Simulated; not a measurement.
# Al2P2H: the cost of one run

Method: DFT PBE+D3(BJ), scalar-relativistic, plane waves, PAW.

19 further runs of the same task are left out: 19 set aside as unsound or not needed.

## 1. The starting structure

It takes space group Cm (No. 8, monoclinic). Conventional cell: a = 13.601 Å, b = 7.853 Å, c = 18.009 Å, α = 90.00°, β = 90.00°, γ = 90.00°. Al (site symmetry 1) is surrounded by 1 H at 2.12 Å and 3 P at 2.27 Å. Al (site symmetry m) has 3 P at 2.27 Å as nearest neighbours. Al (site symmetry m) has 1 H at 1.86 Å and 3 P at 2.27 Å as nearest neighbours. Around P (site symmetry 1) lie 1 H at 2.13 Å and 3 Al at 2.27 Å. P (site symmetry m) has 1 H at 1.86 Å and 3 Al at 2.27 Å as nearest neighbours. Around P (site symmetry m) lie 3 Al at 2.27 Å. H (site symmetry m) is surrounded by 1 H at 0.92 Å.

Coordinates:

```cif
data_structure
_symmetry_space_group_name_H-M 'P 1'
_symmetry_Int_Tables_number 1
_cell_length_a 7.8526
_cell_length_b 7.8526
_cell_length_c 18.0088
_cell_angle_alpha 90.000
_cell_angle_beta 90.000
_cell_angle_gamma 120.000
_cell_volume 961.71
loop_
_atom_site_label
_atom_site_type_symbol
_atom_site_fract_x
_atom_site_fract_y
_atom_site_fract_z
_atom_site_occupancy
Al1 Al 0.16667 0.33333 0.22260 1
Al2 Al 0.16667 0.83333 0.22260 1
Al3 Al 0.66667 0.33333 0.22260 1
Al4 Al 0.66667 0.83333 0.22260 1
P1 P 0.33333 0.16667 0.22211 1
P2 P 0.33333 0.66667 0.22211 1
P3 P 0.83333 0.16667 0.22211 1
P4 P 0.83333 0.66667 0.22211 1
H1 H 0.46622 0.53378 0.24759 1
H2 H 0.53378 0.46622 0.24759 1
```

This is the geometry of the first run shown, built on a cell relaxed beforehand with the same method.

## 2. Plan of the line

Atoms count from 1 in the order of the input.

H2 lies flat over one site of a rigid substrate while its bond length and height are varied.

- distance H9-H10: 8 values from 0.650 to 2.650 Å
- height of the H2 axis above the plane of Al1: 9 values from 0.45 to 3.60 Å

Nothing else is relaxed. Points are written as (first, second).

## 3. Point (0.919 Å, 0.45 Å)

The cell repeats along c, and a dipole correction in the vacuum removes the field between the copies.

Input file input.yaml:

```yaml
crystal:
  lattice:
    - [7.8526127485, -1.0e-10, 0.0]
    - [-3.9263063742, 6.8005621263, 0.0]
    - [0.0, 0.0, 18.0087552353]
  atoms:
    - { symbol: Al, position: [0.1666666667, 0.3333333333, 0.2226003509] }
    - { symbol: Al, position: [0.1666666667, 0.8333333333, 0.2226003509] }
    - { symbol: Al, position: [0.6666666667, 0.3333333333, 0.2226003509] }
    - { symbol: Al, position: [0.6666666667, 0.8333333333, 0.2226003509] }
    - { symbol: P, position: [0.3333333333, 0.1666666667, 0.2221141854] }
    - { symbol: P, position: [0.3333333333, 0.6666666667, 0.2221141854] }
    - { symbol: P, position: [0.8333333333, 0.1666666667, 0.2221141854] }
    - { symbol: P, position: [0.8333333333, 0.6666666667, 0.2221141854] }
    - { symbol: H, position: [0.4662160281, 0.5337839719, 0.2475881968] }
    - { symbol: H, position: [0.5337839719, 0.4662160281, 0.2475881968] }
basis:
  ecutwfc: 420
kpoints:
  mp_grid: { grid: [6, 6, 1] }
hamiltonian:
  xc: pbe
  pseudopotentials: { kind: paw, paw: { folder: soft_1 } }
  dispersion: d3bj
scf:
  occupations: { method: gaussian, width: 0.05 }
output:
  forces: true
  eigenvalues: true
efield:
  axis: 3
  dipole_correction: true
  ramp_width: 0.04
```

The run is started by

```
> dft run input.yaml --threads 1 --pin off --max-ram 3072MiB --backend cpu --events-out ev --progress --plain --runs-dir out
```

Q: Estimate wall time and peak memory on 1 thread of Intel Xeon 6975P-C (Granite Rapids), shared host.

About 21 s, with a peak of 0.9 GiB.
